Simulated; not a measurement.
# SnIr3: from a guess to a relaxed structure

The task: take a trial cell of SnIr3 to zero force and stress.

Program: an electronic-structure code. Level of theory: DFT PBE, scalar-relativistic, plane waves, PAW. These are calculated values, not measurements.

**1. The system as given**

It takes space group Fm-3m (No. 225, cubic). Conventional cell: a = 6.118 Å, b = 6.118 Å, c = 6.118 Å, α = 90.00°, β = 90.00°, γ = 90.00°. Around Sn (site symmetry m-3m) lie 8 Ir at 2.65 Å. Ir (site symmetry m-3m) has 8 Ir at 2.65 Å as nearest neighbours. Ir (site symmetry -43m) has 4 Sn at 2.65 Å and 4 Ir at 2.65 Å as nearest neighbours.

Coordinates:

```xyz
4
Lattice="0.0000 3.0590 3.0590 3.0590 0.0000 3.0590 3.0590 3.0590 0.0000" Properties=species:S:1:pos:R:3 pbc="T T T"
Sn    0.0000    0.0000    0.0000
Ir    3.0590    3.0590    3.0590
Ir    1.5295    1.5295    1.5295
Ir    4.5885    4.5885    4.5885
```

Recipe of the guess: species swapped into a database cell of BiF3 (Fm-3m, No. 225), with Sn on the Bi sites and Ir on the F sites. Its size is a rough estimate.

**2. Probe: one point on a coarse mesh**

File input.yaml:

```yaml
crystal:
  lattice:
    - [0.0, 3.05900086, 3.05900086]
    - [3.05900086, 0.0, 3.05900086]
    - [3.05900086, 3.05900086, 0.0]
  atoms:
    - { symbol: Sn, position: [0.0, 0.0, 0.0] }
    - { symbol: Ir, position: [0.5, 0.5, 0.5] }
    - { symbol: Ir, position: [0.25, 0.25, 0.25] }
    - { symbol: Ir, position: [0.75, 0.75, 0.75] }
basis:
  ecutwfc: 420
kpoints:
  mp_grid: { grid: [6, 6, 6] }
hamiltonian:
  xc: pbe
scf:
  occupations: { method: gaussian, width: 0.1 }
  lower_state_search: "off"
output:
  forces: true
  stress: true
  eigenvalues: true
```

Launch:

```sh
$ dft run input.yaml --threads 1 --pin off --max-ram 2560MiB --backend cpu --events-out ev --progress --plain --runs-dir out
```

What it wrote (excerpt; [...] marks lines left out):

```text
Warning: RAYON_NUM_THREADS=1 ignored (pool sized by the plan → 1); use --threads N
[...]
Pseudopotentials: kind: paw
Pseudopotential: Sn, paw, valence charge 14, recommended cutoff 420 eV (normal), Sn.paw
Pseudopotential: Ir, paw, valence charge 17, recommended cutoff 420 eV (normal), Ir.paw
Functional definition: PBE
[...]
Crystal: 4 atoms, lattice volume = 57.249 Å³
Basis set: ecut = 420 eV, 1139 PW (Γ), exchange–correlation on 60×60×60 points (8 copies of the dense FFT grid, shifted against one another)
Bands: 39, of which v1, the nominal top of the filled ones, is band 33 counted from 1 (32 counted from 0)
Symmetry: 48 space group operations
Space group: Fm-3m (ITA 225), of the structure as read, at distance tolerance 3.9e-5 Å
k-points: 16 of 216
[...]
SCF iter   1: F=—  HF=-41827.838781 eV  |F-HF|=—  |Δ(HF+E_count)|=         —  Δρ=9.22e-3  dr2=4.11e-2  ethr=1.77e-3  ⟨swp⟩=5.8  Hψ=2219  notcnv=0  defer=1
[...]
SCF iter   6: F=-41827.833472 eV  HF=-41827.833472 eV  |F-HF|=3.59e-8  |Δ(HF+E_count)|=   6.50e-7  Δρ=9.96e-6  dr2=5.88e-8  ethr=1.54e-10  ⟨swp⟩=6.5  Hψ=2720  notcnv=0
[...]
SCF converged after 6 iterations
Free energy (F): -41827.833472 eV
[...]
E sigma→0 (E₀):  -41827.823305 eV
Entropy (-TS):   -0.020335 eV (-5.084 meV/atom)
Fermi energy:    24.789876 eV
[...]
--- Forces (eV/Å), atoms counted from 1 ---
  atom   1  Sn    -0.00000000    -0.00000000    -0.00000000
  atom   2  Ir     0.00000000    -0.00000000    -0.00000000
  atom   3  Ir    -0.00000000    -0.00000000     0.00000000
  atom   4  Ir    -0.00000000    -0.00000000     0.00000000
[...]
--- Stress (GPa, compression-positive) ---
       39.478932      -0.000000      -0.000000
       -0.000000      39.478932       0.000000
        0.000000       0.000000      39.478932
  P = ⅓ Tr σ = 39.4789 GPa (394.789 kbar)
--- Band table (eV; the first three rows and the last of 16) ---
[...]
```

It took 2 s on 1 thread of Arm Neoverse V1, shared host; peak memory 0.33 GiB.

From the probe: pressure 39.5 GPa, largest force 0.00 eV/Å, gap on this mesh none (metal). A guess like this is first relaxed loosely on the coarse mesh.

**3. A loose first relaxation**

Changes to input.yaml since step 2:

```diff
@@ -23 +23,6 @@
   eigenvalues: true
+relax:
+  adjacent_minimum: "off"
+  f_tol: 0.04
+  max_steps: 70
+  cell: { stress_tol: 0.4 }
```

Launch:

```sh
$ dft run input.yaml --threads 1 --pin off --max-ram 2560MiB --backend cpu --events-out ev --progress --plain --runs-dir out
```

What it wrote:

```text
Warning: RAYON_NUM_THREADS=1 ignored (pool sized by the plan → 1); use --threads N
Engine: dft, aarch64-unknown-linux-gnu
Pseudopotentials: kind: paw
Pseudopotential: Sn, paw, valence charge 14, recommended cutoff 420 eV (normal), Sn.paw
Pseudopotential: Ir, paw, valence charge 17, recommended cutoff 420 eV (normal), Ir.paw
Functional definition: PBE
  parameter kappa = 0.804
  parameter beta = 0.06672455060314922
  exchange = pbe_x(kappa = kappa, mu = beta*pi^2/3)
  correlation = pbe_c(beta = beta)
Crystal: 4 atoms, lattice volume = 57.249 Å³
Basis set: ecut = 420 eV, 1139 PW (Γ), exchange–correlation on 60×60×60 points (8 copies of the dense FFT grid, shifted against one another)
Bands: 39, of which v1, the nominal top of the filled ones, is band 33 counted from 1 (32 counted from 0)
Symmetry: 48 space group operations
Space group: Fm-3m (ITA 225), of the structure as read, at distance tolerance 3.9e-5 Å
k-points: 16 of 216
Non-local potential: Sn, projectors of the file, l = 0: 2, l = 1: 2, l = 2: 2, l = 3: 2
Non-local potential: Ir, projectors of the file, l = 0: 3, l = 1: 2, l = 2: 2, l = 3: 1
PAW form: soft (Blöchl's): semilocal exchange-correlation on the pseudo side does not see the compensation charge
PAW one-centre angular grid: Sn, 590 points (default); XC on 64 Gauss nodes
PAW one-centre angular grid: Ir, 590 points (default); XC on 64 Gauss nodes
Initial density: superposition of atomic densities (neutral atoms: chi_scale 0, normalization atom), corrected by the library's trained network
Initial wavefunctions: pseudopotential atomic-orbital guess
Functional: x = pbe(κ = 0.804, μ = 0.2195149727645171), c = pbe(β = 0.06672455060314922)
SCF iter   1: F=—  HF=-41827.838781 eV  |F-HF|=—  |Δ(HF+E_count)|=         —  Δρ=9.22e-3  dr2=4.11e-2  ethr=1.77e-3  ⟨swp⟩=5.8  Hψ=2219  notcnv=0  defer=1
preconditioner: auto → Kerker (q_TF=auto, 2.787 Å⁻¹)  [metal: Δε(μ)=0.049 eV  Ē_g=12.277 eV  σ=0.100 eV  W_gap=0.27  n_scr=14 (ndim 8)  ℏωp=31.4 eV  f_vac=0.000  D(μ)=4.22/eV (n_scr^D=58)]
SCF iter   2: F=—  HF=-41827.835200 eV  |F-HF|=—  |Δ(HF+E_count)|=   3.58e-3  Δρ=5.16e-3  dr2=1.25e-2  ethr=6.32e-5  ⟨swp⟩=1.8  Hψ=810  notcnv=0  defer=1
SCF iter   3: F=—  HF=-41827.833521 eV  |F-HF|=—  |Δ(HF+E_count)|=   1.68e-3  Δρ=5.63e-4  dr2=2.24e-4  ethr=1.92e-5  ⟨swp⟩=2.0  Hψ=683  notcnv=0  defer=1
SCF iter   4: F=—  HF=-41827.833474 eV  |F-HF|=—  |Δ(HF+E_count)|=   4.64e-5  Δρ=1.29e-4  dr2=9.19e-6  ethr=3.45e-7  ⟨swp⟩=2.2  Hψ=887  notcnv=0  defer=1
SCF iter   5: F=—  HF=-41827.833473 eV  |F-HF|=—  |Δ(HF+E_count)|=   1.26e-6  Δρ=5.15e-5  dr2=2.05e-6  ethr=1.41e-8  ⟨swp⟩=2.2  Hψ=822  notcnv=0  defer=1
SCF iter   6: F=-41827.833472 eV  HF=-41827.833472 eV  |F-HF|=3.59e-8  |Δ(HF+E_count)|=   6.50e-7  Δρ=9.96e-6  dr2=5.88e-8  ethr=1.54e-10  ⟨swp⟩=6.5  Hψ=2720  notcnv=0
SCF 1 converged in 6 iterations: F = -41827.833472 eV  dr2 = 5.88e-8
relax step   1: F+E_penalty+E_count = -41827.83347232 eV  Δ(F+E_penalty+E_count) = +0.000e0 eV  max|allowed force component| = 3.701e-17 eV/Å  Δτ_max = 0.0000 Å  P = +39.479 GPa  Ω = 57.249 Å³  (6 SCF iters, dr2 threshold 1.00e-7 eV, accepted)
Crystal: 4 atoms, lattice volume = 66.037 Å³
Basis set: ecut = 420 eV, 1243 PW (Γ), exchange–correlation on 60×60×60 points (8 copies of the dense FFT grid, shifted against one another)
Initial density: handed on by an earlier stage of this run
Initial wavefunctions: those handed on with the density
iter 1 solved again at ethr=5.72e-5 eV; its pass at ethr=3.10e-3 eV (dr2=3.71e-2 eV) is discarded
SCF iter   1: F=—  HF=-41828.629623 eV  |F-HF|=—  |Δ(HF+E_count)|=         —  Δρ=6.46e-3  dr2=3.74e-2  ethr=5.72e-5  ⟨swp⟩=1.0  Hψ=3210  notcnv=0
preconditioner: auto → Kerker (q_TF=auto, 2.721 Å⁻¹)  [metal: Δε(μ)=0.044 eV  Ē_g=11.135 eV  σ=0.100 eV  W_gap=0.24  n_scr=14 (ndim 8)  ℏωp=29.3 eV  f_vac=0.000  D(μ)=5.53/eV (n_scr^D=58)]
SCF iter   2: F=—  HF=-41828.628030 eV  |F-HF|=—  |Δ(HF+E_count)|=   1.59e-3  Δρ=3.65e-3  dr2=1.28e-2  ethr=5.72e-5  ⟨swp⟩=1.0  Hψ=624  notcnv=0
SCF iter   3: F=—  HF=-41828.626563 eV  |F-HF|=—  |Δ(HF+E_count)|=   1.47e-3  Δρ=5.79e-4  dr2=4.65e-4  ethr=1.98e-5  ⟨swp⟩=1.1  Hψ=627  notcnv=0
SCF iter   4: F=—  HF=-41828.626432 eV  |F-HF|=—  |Δ(HF+E_count)|=   1.31e-4  Δρ=1.41e-4  dr2=1.52e-5  ethr=7.16e-7  ⟨swp⟩=2.0  Hψ=821  notcnv=0
SCF iter   5: F=—  HF=-41828.626417 eV  |F-HF|=—  |Δ(HF+E_count)|=   1.47e-5  Δρ=2.95e-5  dr2=3.14e-7  ethr=2.34e-8  ⟨swp⟩=2.1  Hψ=903  notcnv=0
SCF iter   6: F=-41828.626417 eV  HF=-41828.626417 eV  |F-HF|=1.22e-8  |Δ(HF+E_count)|=   1.34e-7  Δρ=6.99e-6  dr2=2.91e-8  ethr=4.83e-10  ⟨swp⟩=2.7  Hψ=2200  notcnv=0
SCF 2 converged in 6 iterations: F = -41828.626417 eV  dr2 = 2.91e-8
relax step   2: F+E_penalty+E_count = -41828.62641668 eV  Δ(F+E_penalty+E_count) = -7.929e-1 eV  max|allowed force component| = 2.267e-16 eV/Å  Δτ_max = 0.0000 Å  P = -4.418 GPa  Ω = 66.037 Å³  energy of the carried Pulay correction = -8.114e-3 eV  (6 SCF iters, dr2 threshold 4.00e-7 eV, accepted)
Crystal: 4 atoms, lattice volume = 65.032 Å³
iter 1 solved again at ethr=5.81e-7 eV; its pass at ethr=3.10e-3 eV (dr2=3.78e-4 eV) is discarded
SCF iter   1: F=—  HF=-41828.644461 eV  |F-HF|=—  |Δ(HF+E_count)|=         —  Δρ=7.00e-4  dr2=3.57e-4  ethr=5.81e-7  ⟨swp⟩=2.1  Hψ=2948  notcnv=0
preconditioner: auto → Kerker (q_TF=auto, 2.728 Å⁻¹)  [metal: Δε(μ)=0.038 eV  Ē_g=11.229 eV  σ=0.100 eV  W_gap=0.20  n_scr=14 (ndim 8)  ℏωp=29.5 eV  f_vac=0.000  D(μ)=5.24/eV (n_scr^D=58)]
SCF iter   2: F=—  HF=-41828.644435 eV  |F-HF|=—  |Δ(HF+E_count)|=   2.52e-5  Δρ=3.89e-4  dr2=1.15e-4  ethr=5.49e-7  ⟨swp⟩=1.0  Hψ=624  notcnv=0
SCF iter   3: F=—  HF=-41828.644422 eV  |F-HF|=—  |Δ(HF+E_count)|=   1.34e-5  Δρ=6.02e-5  dr2=4.55e-6  ethr=1.77e-7  ⟨swp⟩=1.5  Hψ=647  notcnv=0
iter 4 did not close the SCF: its close was put off for the readings that it lacked (scf_convergence_deferred on its scf_iter line)
SCF iter   4: F=-41828.644421 eV  HF=-41828.644421 eV  |F-HF|=1.12e-7  |Δ(HF+E_count)|=   1.27e-6  Δρ=1.26e-5  dr2=1.44e-7  ethr=7.00e-9  ⟨swp⟩=2.1  Hψ=831  notcnv=0
iter 5 did not close the SCF: its close was put off for the readings that it lacked (scf_convergence_deferred on its scf_iter line)
SCF iter   5: F=-41828.644421 eV  HF=-41828.644421 eV  |F-HF|=2.60e-9  |Δ(HF+E_count)|=   4.56e-8  Δρ=2.44e-6  dr2=2.23e-9  ethr=2.22e-10  ⟨swp⟩=2.0  Hψ=935  notcnv=0
SCF iter   6: F=-41828.644421 eV  HF=-41828.644421 eV  |F-HF|=2.26e-10  |Δ(HF+E_count)|=   1.75e-9  Δρ=7.24e-7  dr2=3.78e-10  ethr=3.44e-12  ⟨swp⟩=1.1  Hψ=1607  notcnv=0
SCF 3 converged in 6 iterations: F = -41828.644421 eV  dr2 = 3.78e-10
relax step   3: F+E_penalty+E_count = -41828.64442071 eV  Δ(F+E_penalty+E_count) = -1.800e-2 eV  max|allowed force component| = 2.729e-16 eV/Å  Δτ_max = 0.0000 Å  P = -0.998 GPa  Ω = 65.032 Å³  energy of the carried Pulay correction = -7.245e-3 eV  (6 SCF iters, dr2 threshold 4.00e-7 eV, accepted)
Crystal: 4 atoms, lattice volume = 64.760 Å³
iter 1 solved again at ethr=3.71e-8 eV; its pass at ethr=3.10e-3 eV (dr2=2.41e-5 eV) is discarded
SCF iter   1: F=—  HF=-41828.645528 eV  |F-HF|=—  |Δ(HF+E_count)|=         —  Δρ=1.90e-4  dr2=2.66e-5  ethr=3.71e-8  ⟨swp⟩=3.1  Hψ=2885  notcnv=0
preconditioner: auto → Kerker (q_TF=auto, 2.730 Å⁻¹)  [metal: Δε(μ)=0.038 eV  Ē_g=11.262 eV  σ=0.100 eV  W_gap=0.20  n_scr=14 (ndim 8)  ℏωp=29.5 eV  f_vac=0.000  D(μ)=5.20/eV (n_scr^D=58)]
SCF iter   2: F=—  HF=-41828.645525 eV  |F-HF|=—  |Δ(HF+E_count)|=   2.81e-6  Δρ=1.06e-4  dr2=8.63e-6  ethr=3.71e-8  ⟨swp⟩=1.0  Hψ=624  notcnv=0
iter 3 did not close the SCF: its close was put off for the readings that it lacked (scf_convergence_deferred on its scf_iter line)
SCF iter   3: F=-41828.645524 eV  HF=-41828.645524 eV  |F-HF|=2.65e-7  |Δ(HF+E_count)|=   1.03e-6  Δρ=1.66e-5  dr2=3.42e-7  ethr=1.33e-8  ⟨swp⟩=1.2  Hψ=629  notcnv=0
iter 4 did not close the SCF: its close was put off for the readings that it lacked (scf_convergence_deferred on its scf_iter line)
SCF iter   4: F=-41828.645524 eV  HF=-41828.645524 eV  |F-HF|=1.19e-8  |Δ(HF+E_count)|=   1.01e-7  Δρ=3.81e-6  dr2=1.43e-8  ethr=5.26e-10  ⟨swp⟩=2.1  Hψ=805  notcnv=0
iter 5 did not close the SCF: its close was put off for the readings that it lacked (scf_convergence_deferred on its scf_iter line)
SCF iter   5: F=-41828.645524 eV  HF=-41828.645524 eV  |F-HF|=2.26e-10  |Δ(HF+E_count)|=   5.28e-9  Δρ=7.61e-7  dr2=1.86e-10  ethr=2.21e-11  ⟨swp⟩=2.1  Hψ=931  notcnv=0
SCF iter   6: F=-41828.645524 eV  HF=-41828.645524 eV  |F-HF|=1.46e-11  |Δ(HF+E_count)|=  1.60e-10  Δρ=1.98e-7  dr2=2.25e-11  ethr=1.00e-12  ⟨swp⟩=1.0  Hψ=1452  notcnv=0
SCF 4 converged in 6 iterations: F = -41828.645524 eV  dr2 = 2.25e-11
relax step   4: F+E_penalty+E_count = -41828.64552406 eV  Δ(F+E_penalty+E_count) = -1.103e-3 eV  max|allowed force component| = 2.637e-16 eV/Å  Δτ_max = 0.0000 Å  P = -0.014 GPa  Ω = 64.760 Å³  energy of the carried Pulay correction = -7.007e-3 eV  (6 SCF iters, dr2 threshold 4.00e-7 eV, accepted)
Basis set: ecut = 420 eV, 1243 PW (Γ), exchange–correlation on 64×64×64 points (8 copies of the dense FFT grid, shifted against one another)
Initial wavefunctions: pseudopotential atomic-orbital guess (no wavefunctions were taken with the density)
iter 1 solved again at ethr=3.90e-8 eV; its pass at ethr=3.10e-3 eV (dr2=2.53e-5 eV) is discarded
SCF iter   1: F=—  HF=-41828.650227 eV  |F-HF|=—  |Δ(HF+E_count)|=         —  Δρ=6.84e-4  dr2=1.12e-5  ethr=3.90e-8  ⟨swp⟩=4.2  Hψ=3852  notcnv=0
preconditioner: auto → Kerker (q_TF=auto, 2.730 Å⁻¹)  [metal: Δε(μ)=0.037 eV  Ē_g=11.262 eV  σ=0.100 eV  W_gap=0.20  n_scr=14 (ndim 8)  ℏωp=29.5 eV  f_vac=0.000  D(μ)=5.20/eV (n_scr^D=58)]
SCF iter   2: F=—  HF=-41828.650627 eV  |F-HF|=—  |Δ(HF+E_count)|=   4.00e-4  Δρ=3.49e-4  dr2=3.08e-6  ethr=1.73e-8  ⟨swp⟩=2.0  Hψ=704  notcnv=0
SCF iter   3: F=—  HF=-41828.650763 eV  |F-HF|=—  |Δ(HF+E_count)|=   1.37e-4  Δρ=1.91e-5  dr2=5.49e-8  ethr=4.74e-9  ⟨swp⟩=2.2  Hψ=971  notcnv=0
SCF iter   4: F=—  HF=-41828.650764 eV  |F-HF|=—  |Δ(HF+E_count)|=   2.70e-7  Δρ=3.71e-6  dr2=6.19e-9  ethr=8.44e-11  ⟨swp⟩=1.9  Hψ=754  notcnv=0
iter 5 did not close the SCF: its close was put off for the readings that it lacked (scf_convergence_deferred on its scf_iter line)
SCF iter   5: F=-41828.650764 eV  HF=-41828.650764 eV  |F-HF|=7.28e-11  |Δ(HF+E_count)|=   6.65e-9  Δρ=4.51e-7  dr2=1.40e-10  ethr=9.52e-12  ⟨swp⟩=2.0  Hψ=892  notcnv=0
SCF iter   6: F=-41828.650764 eV  HF=-41828.650764 eV  |F-HF|=1.46e-11  |Δ(HF+E_count)|=  7.28e-12  Δρ=9.63e-8  dr2=4.85e-12  ethr=1.00e-12  ⟨swp⟩=2.8  Hψ=1652  notcnv=0
SCF 5 converged in 6 iterations: F = -41828.650764 eV  dr2 = 4.85e-12
relax step   5: F+E_penalty+E_count = -41828.65076375 eV  Δ(F+E_penalty+E_count) = -5.240e-3 eV  max|allowed force component| = 3.007e-16 eV/Å  Δτ_max = 0.0000 Å  P = -0.049 GPa  Ω = 64.760 Å³  stress off target by 4.85e-2 GPa  SCF on the basis re-selected at this cell (its energy is not comparable with the rows above)  (6 SCF iters)
basis re-selected at this cell: Δ(F+E_penalty+E_count) = -5.240e-3 eV, ΔP = -0.035 GPa vs the last step (what re-selecting the basis moved, of the pressure what is left beyond the Pulay correction that the steps carried, after the strain that the cell walked since its last selection, with what the two solves' SCF thresholds leave and, on support functions, any second-order correction that the steps lacked; it is no measure of the basis error at this ecutwfc). The dense FFT grid was sized anew with the basis: this SCF ran on 32×32×32 points, the steps before it on 30×30×30, so part of this shift can come from that change (see relax.cell in the input reference). This SCF's stress stands 4.85e-2 GPa from its target on what of the cell is left free (relax.cell.stress_tol is 4.00e-1 GPa) and its largest allowed force component is 3.01e-16 eV/Å (relax.f_tol is 4.00e-2 eV/Å): within both
SCF converged after 6 iterations
Free energy (F): -41828.650764 eV
Harris-Foulkes:  -41828.650764 eV  (|F-HF|=1.46e-11)
Internal energy: -41828.624777 eV  (E = F + TS)
E sigma→0 (E₀):  -41828.637771 eV
Entropy (-TS):   -0.025986 eV (-6.497 meV/atom)
Fermi energy:    21.251836 eV
--- Per-component energies (eV) ---
  E_band       = -371.110298
  E_kinetic    = 2063.497210
  E_local      = -4176.515474  (includes V_loc(G=0)·N_el)
  E_nonlocal   = 190.028697
  E_hartree    = 1804.163425
  E_xc         = -1185.044137
  E_vxc        = -994.866492  (∫ρ·V_xc dr)
  E_paw        = -31813.568744  (= ΣΔE_a)
  E_vpaw       = -1061.581183  (= ΣTr[D̂ρ^β])
  E_aug_tail   = 0.000172  (compensation charges beyond the density's cutoff)
  E_ewald      = -8711.185926
  E_smearing   = -0.025986  (= −TS)
  E_closure    = 0.000000  (closes the sum)
  Σ components = -41828.650764   (vs F -41828.650764, Δ=0.00e0)
--- Forces (eV/Å), atoms counted from 1 ---
  atom   1  Sn    -0.00000000    -0.00000000     0.00000000
  atom   2  Ir     0.00000000    -0.00000000     0.00000000
  atom   3  Ir    -0.00000000    -0.00000000    -0.00000000
  atom   4  Ir     0.00000000     0.00000000     0.00000000
  max |Σ_I F_I| component: 5.55e-17 eV/Å
--- Stress (GPa, compression-positive) ---
       -0.048504       0.000000       0.000000
        0.000000      -0.048504       0.000000
        0.000000       0.000000      -0.048504
  P = ⅓ Tr σ = -0.0485 GPa (-0.485 kbar)
--- Band table (eV; the first three rows and the last of 16) ---
  k-point 0: bands = ["-70.6852", "-70.6775", "-70.2889", "-27.6370", "-27.6370", "-27.6370", "-27.6181", "-27.6181", "-27.6181", "-27.1686", "-27.1686", "-27.1686", "-0.3846", "-0.3846", "-0.3846", "-0.3411", "-0.3411", "9.7215", "16.0402", "16.0402", "16.0402", "16.1196", "16.1196", "17.8177", "17.8177", "17.8177", "20.6019", "20.6019", "20.6019", "21.1264", "21.1264", "21.1972", "21.1972", "21.6120", "25.4407", "25.4407", "25.4407", "25.6236", "27.9942"]
  k-point 1: bands = ["-70.6845", "-70.6779", "-70.2892", "-27.6551", "-27.6450", "-27.6450", "-27.6131", "-27.6131", "-27.5959", "-27.1736", "-27.1655", "-27.1655", "-0.3882", "-0.3847", "-0.3847", "-0.3389", "-0.3389", "10.0911", "15.5904", "15.8152", "15.8152", "16.6415", "16.6415", "17.6849", "17.7608", "17.7608", "19.6606", "20.0925", "20.0925", "21.0371", "21.0371", "21.2983", "21.2983", "22.4248", "24.7467", "25.6962", "25.6962", "25.8131", "27.1487"]
  k-point 2: bands = ["-70.6828", "-70.6791", "-70.2898", "-27.6560", "-27.6560", "-27.6539", "-27.6080", "-27.6080", "-27.5922", "-27.1799", "-27.1595", "-27.1595", "-0.3954", "-0.3848", "-0.3848", "-0.3345", "-0.3345", "11.0815", "14.6509", "15.8858", "15.8858", "16.9914", "17.0765", "17.0765", "17.8633", "17.8633", "18.9444", "19.2753", "19.2753", "20.9204", "20.9204", "21.1343", "21.1343", "22.4284", "23.5480", "26.1444", "26.1444", "26.5323", "26.7986"]
  k-point 15: bands = ["-70.6811", "-70.6801", "-70.2905", "-27.7111", "-27.6770", "-27.6476", "-27.6089", "-27.5683", "-27.5650", "-27.1920", "-27.1586", "-27.1453", "-0.4016", "-0.3895", "-0.3835", "-0.3390", "-0.3292", "12.3124", "14.5301", "15.2366", "15.9081", "17.1694", "17.2556", "17.3714", "17.9792", "18.0296", "18.5174", "19.3360", "19.5978", "20.0795", "20.5376", "20.7056", "21.1054", "21.4769", "21.5032", "21.9278", "26.5216", "27.0388", "29.6349"]
--- Relaxed structure (4 steps of the walk, 4 accepted, 1 SCFs on fresh bases) ---
  F+E_penalty+E_count = -41828.65076375 eV   max|allowed force component| = 3.007e-16 eV/Å   (the final SCF, on the basis selected at the relaxed cell)
  cell:  # Å, volume = 64.7596 Å³
    - [5.031679852021587e-34, 3.1873135279634472, 3.1873135279634472]
    - [3.1873135279634472, 3.120915400611356e-34, 3.1873135279634472]
    - [3.1873135279634472, 3.1873135279634472, 4.458450528783641e-34]
  atoms:
    - { symbol: Sn, position: [1.3860505279903503e-33, -1.2486546572281544e-33, -7.57685761049878e-34] }
    - { symbol: Ir, position: [0.5, 0.5, 0.5] }
    - { symbol: Ir, position: [0.25, 0.25, 0.25] }
    - { symbol: Ir, position: [0.75, 0.75, 0.75] }
```

It took 11 s on 1 thread of Arm Neoverse V1, shared host; peak memory 0.36 GiB.

Step by step:

```
step  energy from step 1 (eV/cell)  largest force component (eV/Å)  pressure (GPa)  volume (Å³)
   1                        0.0000                          0.0000           39.48        57.25
   2                       -0.7929                          0.0000           -4.42        66.04
   3                       -0.8109                          0.0000           -1.00        65.03
   4                       -0.8121                          0.0000           -0.01        64.76
   5                       -0.8173                          0.0000           -0.05        64.76
```

Step 1 is the start. Step 5 repeats the geometry before it on a plane-wave basis chosen anew for that cell, so its energy need not be comparable with the rows above.

Lengths and angles in the start's conventional setting:

|  | before | after | change |
| --- | --- | --- | --- |
| a (Å) | 6.118 | 6.375 | +4.2 % |
| b (Å) | 6.118 | 6.375 | +4.2 % |
| c (Å) | 6.118 | 6.375 | +4.2 % |
| volume (Å³/atom) | 14.31 | 16.19 | +13.1 % |
| shortest distance (Å) | 2.649 | 2.760 | +4.2 % |
| space group (0.01 Å) | Fm-3m | Fm-3m | same |

The run keeps the 48 symmetry operations of the start, so it could not have lowered the symmetry.

[end of part 1 of 2]
